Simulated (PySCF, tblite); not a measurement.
# C4H8GeSSi: geometry, infrared bands and NMR shifts

What infrared bands and NMR shifts should C4H8GeSSi (`[SiH3][S][GeH]1[CH]=CC=[CH]1`) show?

The runs use tblite 0.8.0 and PySCF 2.14.0, with density-fitted response routines of our own; the level of theory stands in each step. All values are computed, except where a source is named. Atoms count from 0, in the outputs and in this text.

## 1. The molecule as given

15 atoms, charge 0, multiplicity 1; geometry from: force field or distance geometry start.

Bonds of the start (Å): Si0–S1 2.12, S1–Ge2 2.16, Ge2–C3 1.94, C3–C4 1.30, C4–C5 1.41, C5–C6 1.31, C6–Ge2 1.96, Si0–H7 1.49, Si0–H8 1.48, Si0–H9 1.46, Ge2–H10 1.53, C3–H11 1.09, C4–H12 1.13, C5–H13 1.12, C6–H14 1.05.

## 2. Relaxing the molecule with GFN2-xTB

What the job is given:

```
{"job": {"kind": "relax", "xc": "GFN2-xTB", "basis": "xTB"}, "charge": 0, "multiplicity": 1}
Si     2.780800     0.508400    -0.147400
S      1.879500    -1.279000     0.545200
Ge    -0.272700    -1.411600     0.371600
C     -1.238400    -0.085800     1.415300
C     -1.853300     0.692200     0.579100
C     -1.722900     0.461900    -0.808900
C     -0.979500    -0.534300    -1.232800
H      3.932200     0.910400     0.712600
H      3.312100     0.216900    -1.496000
H      1.770700     1.561300    -0.219000
H     -0.876200    -2.808500     0.560600
H     -1.254400    -0.038300     2.504500
H     -2.478400     1.539200     0.992100
H     -2.220400     1.108200    -1.579000
H     -0.783600    -0.833000    -2.219700
```

Run with:

```
OMP_NUM_THREADS=1 python probes_run.py task.json out
```

The driver reads the jobs from task.json and runs them one after another.

Output:

```text
step      E/eV     max force
  0    -530.81961    3.669
  1    -531.04607    1.951
  2    -531.11485    0.823
  3    -531.14322    0.556
  4    -531.17530    0.467
  5    -531.19924    0.580
  6    -531.22164    0.483
  7    -531.23684    0.347
  8    -531.24732    0.346
  9    -531.25701    0.361
 10    -531.26937    0.312
 11    -531.27929    0.219
 12    -531.28517    0.163
 13    -531.28937    0.156
 14    -531.29384    0.193
 15    -531.29753    0.189
 16    -531.29965    0.107
 17    -531.30079    0.083
 18    -531.30173    0.072
 19    -531.30269    0.092
 20    -531.30360    0.075
 21    -531.30442    0.076
 22    -531.30519    0.066
 23    -531.30600    0.083
 24    -531.30695    0.090
 25    -531.30809    0.097
 26    -531.30941    0.120
 27    -531.31087    0.110
 28    -531.31223    0.104
 29    -531.31315    0.083
 30    -531.31361    0.048
 31    -531.31389    0.047
 32    -531.31418    0.047
 33    -531.31458    0.073
 34    -531.31510    0.078
 35    -531.31555    0.056
 36    -531.31582    0.037
 37    -531.31599    0.031
 38    -531.31619    0.049
 39    -531.31654    0.067
 40    -531.31698    0.072
 41    -531.31739    0.058
 42    -531.31765    0.058
 43    -531.31789    0.049
 44    -531.31825    0.078
 45    -531.31881    0.116
 46    -531.31956    0.131
 47    -531.32037    0.112
 48    -531.32123    0.089
 49    -531.32223    0.105
 50    -531.32338    0.134
 51    -531.32445    0.128
 52    -531.32534    0.096
 53    -531.32629    0.090
 54    -531.32761    0.135
 55    -531.32929    0.165
 56    -531.33071    0.124
 57    -531.33142    0.047
 58    -531.33175    0.051
 59    -531.33207    0.106
 60    -531.33259    0.110
 61    -531.33377    0.069
 62    -531.33437    0.053
 63    -531.33476    0.050
 64    -531.33503    0.036
 65    -531.33522    0.025
 66    -531.33534    0.025
 67    -531.33543    0.026
 68    -531.33553    0.028
 69    -531.33565    0.028
 70    -531.33581    0.031
 71    -531.33602    0.036
 72    -531.33627    0.038
 73    -531.33653    0.040
 74    -531.33682    0.041
 75    -531.33717    0.049
 76    -531.33767    0.066
 77    -531.33823    0.096
 78    -531.33913    0.108
 79    -531.34012    0.099
 80    -531.34101    0.086
 81    -531.34125    0.069
 82    -531.34187    0.058
 83    -531.34212    0.054
 84    -531.34243    0.047
 85    -531.34284    0.048
 86    -531.34328    0.040
 87    -531.34355    0.034
 88    -531.34371    0.036
 89    -531.34390    0.037
 90    -531.34424    0.055
 91    -531.34471    0.060
 92    -531.34513    0.040
 93    -531.34534    0.037
 94    -531.34543    0.038
 95    -531.34552    0.037
 96    -531.34572    0.044
 97    -531.34610    0.067
 98    -531.34664    0.079
 99    -531.34711    0.079
100    -531.34754    0.033
101    -531.34771    0.022
102    -531.34779    0.019
103    -531.34786    0.023
104    -531.34794    0.026
105    -531.34801    0.025
106    -531.34806    0.021
107    -531.34809    0.014
108    -531.34811    0.015
109    -531.34813    0.013
110    -531.34816    0.017
111    -531.34819    0.017
112    -531.34822    0.013
113    -531.34825    0.012
114    -531.34827    0.014
115    -531.34829    0.015
116    -531.34832    0.013
117    -531.34836    0.014
118    -531.34839    0.013
119    -531.34841    0.016
120    -531.34843    0.011
121    -531.34845    0.009
```

Along the way: (not every step is listed)

```tsv
step	energy from step 0 (eV)	largest force (eV/Å)
0	0.0000	3.6694
1	-0.2265	1.9511
2	-0.2952	0.8229
3	-0.3236	0.5557
4	-0.3557	0.4675
5	-0.3796	0.5801
6	-0.4020	0.4829
7	-0.4172	0.3466
8	-0.4277	0.3459
18	-0.4821	0.0715
28	-0.4926	0.1045
38	-0.4966	0.0492
48	-0.5016	0.0891
58	-0.5121	0.0513
68	-0.5159	0.0279
78	-0.5195	0.1082
88	-0.5241	0.0363
98	-0.5270	0.0793
108	-0.5285	0.0146
116	-0.5287	0.0131
117	-0.5287	0.0142
118	-0.5288	0.0133
119	-0.5288	0.0156
120	-0.5288	0.0114
121	-0.5288	0.0092
```

Close pairs (by a distance rule), those that changed most:

```tsv
bond	before (Å)	after (Å)	change (Å)
S1–Ge2	2.163	2.222	+0.058
C4–H12	1.131	1.082	-0.049
C4–C5	1.413	1.461	+0.048
C5–H13	1.122	1.082	-0.040
Si0–H7	1.492	1.452	-0.040
C3–C4	1.297	1.335	+0.038
Si0–S1	2.118	2.150	+0.032
C6–H14	1.050	1.077	+0.027
```

The final coordinates are the input of the step that follows.

## 3. Harmonic vibrations with GFN2-xTB

What the job is given:

```
{"job": {"kind": "ir", "xc": "GFN2-xTB", "basis": "xTB"}, "charge": 0, "multiplicity": 1}
Si     2.498063     0.523806    -0.012934
S      2.026102    -1.472833     0.630593
Ge    -0.181080    -1.436158     0.381243
C     -1.142734    -0.021000     1.353940
C     -1.730018     0.775273     0.457783
C     -1.565132     0.457159    -0.958958
C     -0.844695    -0.619075    -1.282341
H      3.934028     0.582363     0.197454
H      2.125426     0.657052    -1.417434
H      1.759258     1.474287     0.811924
H     -0.626741    -2.858045     0.665369
H     -1.215017     0.136975     2.416151
H     -2.327260     1.637067     0.723796
H     -2.038275     1.100096    -1.689051
H     -0.676337    -0.928976    -2.299448
```

Output:

```text
mode    cm-1     km/mol
  1      28.4      2.60
  2      59.6      0.89
  3      92.8      0.05
  4     112.2      4.20
  5     120.6      0.92
  6     305.2     14.46
  7     344.0     19.61
  8     376.3      6.25
  9     398.3     49.18
 10     491.6     83.28
 11     515.0     20.32
 12     535.0     54.74
 13     554.7     20.76
 14     561.2     20.79
 15     622.6    102.61
 16     664.7      7.73
 17     707.1    198.49
 18     743.0    121.31
 19     766.5     63.61
 20     768.2    304.87
 21     773.7     55.11
 22     774.6    233.72
 23     906.3      0.02
 24     909.3      0.68
 25     973.7      0.10
 26    1100.1      0.35
 27    1102.4      1.88
 28    1243.4      1.28
 29    1301.5      0.83
 30    1546.3      0.39
 31    1619.6      2.45
 32    1871.8    373.15
 33    2285.2    265.82
 34    2293.9    121.16
 35    2361.2    197.63
 36    3044.6     15.16
 37    3053.8     87.75
 38    3092.5     11.77
 39    3096.3     44.90
```

Which atoms move in the most intense modes:

```tsv
cm⁻¹	km/mol	atoms
707	198.5	H14 23 %, H11 23 %, H12 15 %, H13 15 %
743	121.3	H7 56 %, H9 21 %, H8 17 %
768	304.9	H7 34 %, H8 31 %, H9 26 %
775	233.7	H9 33 %, H8 32 %
1872	373.1	H10 98 %
2285	265.8	H9 61 %, H8 35 %
2294	121.2	H8 62 %, H9 36 %
2361	197.6	H7 97 %
```

## 4. Nuclear shieldings: PBE0/pcSseg-1

The job, as its differences from that of step 3:

```diff
@@ -1,2 +1,2 @@
-{"job": {"kind": "ir", "xc": "GFN2-xTB", "basis": "xTB"}, "charge": 0, "multiplicity": 1}
+{"job": {"kind": "nmr", "xc": "PBE0", "basis": "pcSseg-1"}, "charge": 0, "multiplicity": 1}
 Si     2.498063     0.523806    -0.012934
```

Method: GIAO PBE0/pcSseg-1 NMR shielding, non-relativistic, gas phase.

Output:

```text
coarse grid: 60640 points
cycle   1  E = -2920.8543730542  dE =  1.195e-01  |g| = 9.462e-01  |ddm| = 3.814e+00
cycle   2  E = -2920.8194656005  dE =  3.491e-02  |g| = 1.009e+00  |ddm| = 1.222e+00
cycle   3  E = -2920.9422043372  dE = -1.227e-01  |g| = 8.276e-02  |ddm| = 7.558e-01
cycle   4  E = -2920.9431093073  dE = -9.050e-04  |g| = 3.035e-02  |ddm| = 1.137e-01
cycle   5  E = -2920.9433724191  dE = -2.631e-04  |g| = 9.222e-03  |ddm| = 4.342e-02
cycle   6  E = -2920.9433907696  dE = -1.835e-05  |g| = 3.301e-03  |ddm| = 9.189e-03
cycle   7  E = -2920.9433937093  dE = -2.940e-06  |g| = 4.375e-04  |ddm| = 3.577e-03
final grid: 124520 points
cycle   8  E = -2920.9434765198  dE =  1.213e-08  |g| = 6.354e-04  |ddm| = 2.047e-03
cycle   9  E = -2920.9434763231  dE =  1.967e-07  |g| = 1.058e-03  |ddm| = 1.609e-03
cycle  10  E = -2920.9434766310  dE = -3.080e-07  |g| = 1.345e-04  |ddm| = 1.004e-03
cycle  11  E = -2920.9434766353  dE = -4.289e-09  |g| = 1.553e-05  |ddm| = 1.173e-04
cycle  12  E = -2920.9434766354  dE = -4.366e-11  |g| = 3.890e-06  |ddm| = 1.649e-05
converged SCF energy = -2920.9434766354

GIAO shielding tensors (ppm)
atom      isotropic    diamagn.    paramagn.     s11        s22        s33       span
  0 Si     409.799     878.891    -469.092    367.411    400.631    461.357     93.946
  1 S      832.843    1058.899    -226.056    768.038    815.659    914.831    146.793
  2 Ge    1363.709    2756.124   -1392.415   1226.530   1408.441   1456.157    229.627
  3 C       50.804     259.177    -208.372    -48.940     35.376    165.977    214.917
  4 C       35.394     254.761    -219.367    -83.838     45.303    144.716    228.555
  5 C       35.054     254.918    -219.863    -83.915     44.200    144.878    228.793
  6 C       50.119     259.142    -209.023    -51.917     35.695    166.578    218.495
  7 H       27.232      28.239      -1.008     22.933     24.488     34.274     11.340
  8 H       27.127      29.629      -2.502     22.778     26.113     32.490      9.711
  9 H       27.243      29.760      -2.516     22.842     26.610     32.278      9.436
 10 H       25.954      28.250      -2.296     18.858     20.490     38.513     19.655
 11 H       25.507      31.943      -6.436     23.524     24.956     28.040      4.516
 12 H       24.525      30.745      -6.220     22.061     23.416     28.098      6.037
 13 H       24.541      30.950      -6.410     22.074     23.416     28.132      6.058
 14 H       25.429      32.204      -6.775     23.352     24.915     28.020      4.668
```

Wall time 2.8 min (1 thread of Intel Xeon at 2.50GHz, shared host); peak memory 0.83 GiB.

The references, computed at this level on geometries of the same kind, shield at (ppm): 1H TMS 31.72, 13C TMS 186.9, 29Si TMS 349.2, 33S CS2 504, 73Ge GeMe4 1331. Their shielding less the atom's gives the shift. The references are single molecules in the gas phase. Atoms listed in one row are averaged.

```tsv
atoms	environment	σ (ppm)	δ (ppm)
C4, C5	alkene CH	35.2	151.7
C3, C6	alkene CH	50.5	136.5
H12, H13	hydrogen on an alkene CH	24.53	7.18
H11, H14	hydrogen on an alkene CH	25.47	6.25
H10	hydrogen on a germanium bonded to 2 C, S, in a 5-membered ring	25.95	5.76
H7, H8, H9	hydrogen on a silicon bonded to S	27.20	4.52
Si0	silicon bonded to S, 3 H	409.8	-60.6
S1	sulfur bonded to Ge, Si	833	-329
Ge2	germanium bonded to 2 C, S, H, in a 5-membered ring	1364	-33
```

Charges from the same density, by scheme (e):

```tsv
atoms	Mulliken	IAO	Hirshfeld	ESP fit
Si0	0.49	0.55	0.29	0.35
S1	-0.45	-0.40	-0.19	-0.35
Ge2	0.64	0.69	0.34	0.44
C3, C6	-0.40	-0.40	-0.14	-0.40
C4, C5	-0.07	-0.14	-0.04	-0.04
```

Mayer bond orders: Si0–S1 0.91, S1–Ge2 1.04, Ge2–C3 0.87, C3–C4 1.78, C4–C5 1.08, C5–C6 1.77, C6–Ge2 0.88.

Ring of atoms Ge2, C3, C4, C5, C6: NICS(0) 0.5, NICS(1) -1.8, NICS(1)zz 1.3 ppm (means of both faces).

The fields below are evaluated on a grid from the run's orbitals.

Frontier orbitals at PBE0/pcSseg-1, with the share of their density that lies nearest to each atom:

```tsv
orbital	energy (eV)	lies on
HOMO	-6.94	C3, C6 about 26 % each; C4, C5 about 13 % each; S1 8 %
LUMO	-1.84	C3, C6 about 18 % each; C4, C5 about 14 % each; S1 8 %
```

ELF in a plane through or near 5 of the atoms.

Values, 10 rows by 14 columns:
```
0.00 0.00 0.00 0.00 0.00 0.00 0.00 0.00 0.00 0.00 0.00 0.00 0.00 0.00
0.00 0.00 0.00 0.00 0.00 0.00 0.00 0.00 0.00 0.00 0.00 0.00 0.00 0.00
0.00 0.00 0.00 0.01 0.68 0.79 0.00 0.02 0.16 0.97 0.18 0.00 0.00 0.00
0.00 0.00 0.04 0.10 0.98 1.00 0.03 0.39 0.63 1.00 0.51 0.00 0.00 0.00
0.00 0.12 0.99 0.97 0.27 0.38 0.03 0.17 0.75 0.62 0.04 0.00 0.00 0.00
0.00 0.19 1.00 0.99 0.13 0.46 0.03 0.28 0.69 0.36 0.22 0.01 0.00 0.00
0.00 0.00 0.15 0.07 0.15 0.09 0.03 0.64 0.38 0.61 0.23 0.00 0.00 0.00
0.00 0.00 0.00 0.00 0.09 0.09 0.01 0.55 0.99 0.44 0.02 0.00 0.00 0.00
0.00 0.00 0.00 0.00 0.00 0.00 0.00 0.05 0.57 0.05 0.00 0.00 0.00 0.00
0.00 0.00 0.00 0.00 0.00 0.00 0.00 0.00 0.00 0.00 0.00 0.00 0.00 0.00
```
The map spans 13.1 Å across and 9.7 Å up, centred on the molecule. Atoms in the plane (x, y in Å): Si0 (-2.5, 0.3), C3 (1.1, -1.3), C4 (1.7, -0.2), H7 (-3.9, 0.1), H13 (2.1, 1.9).

On the surface of density 0.002 e/bohr³ the electrostatic potential runs from -0.89 V near S1 to 1.08 V near H7.

## 5. Outcome

| quantity | value |
| --- | --- |
| strongest single infrared mode (GFN2-xTB) | 1872 cm⁻¹, 373 km/mol |
| zero-point energy (GFN2-xTB) | 60.2 kcal/mol |
| 13C shifts against TMS (PBE0/pcSseg-1, means over atoms taken as alike) | 151.7, 136.5 ppm |
| 1H shifts against TMS (PBE0/pcSseg-1, means over atoms taken as alike) | 7.18, 6.25, 5.76, 4.52 ppm |
| 29Si shifts against TMS (PBE0/pcSseg-1) | -60.6 ppm |
| 33S shifts against CS2 (PBE0/pcSseg-1) | -329 ppm |
| 73Ge shifts against GeMe4 (PBE0/pcSseg-1) | -33 ppm |
| surface potential, least and greatest | -0.89 V and 1.08 V |

Relaxing lowered the energy by 0.529 eV in 121 steps; the close pair that moved most is S1–Ge2, from 2.163 to 2.222 Å. No mode is imaginary among the 39: a minimum at this level. The strongest single mode, at 1872 cm⁻¹, moves mainly H10. Unscaled tight-binding wavenumbers are off by several per cent, some by more. Its intensities can rank the bands wrongly. By nearest atom (PBE0/pcSseg-1), the HOMO sits on C3, C6 about 26 % each; C4, C5 about 13 % each and the LUMO on C3, C6 about 18 % each; C4, C5 about 14 % each. Spin-orbit coupling is left out, which matters for shieldings and couplings at and beside the heavy atoms.
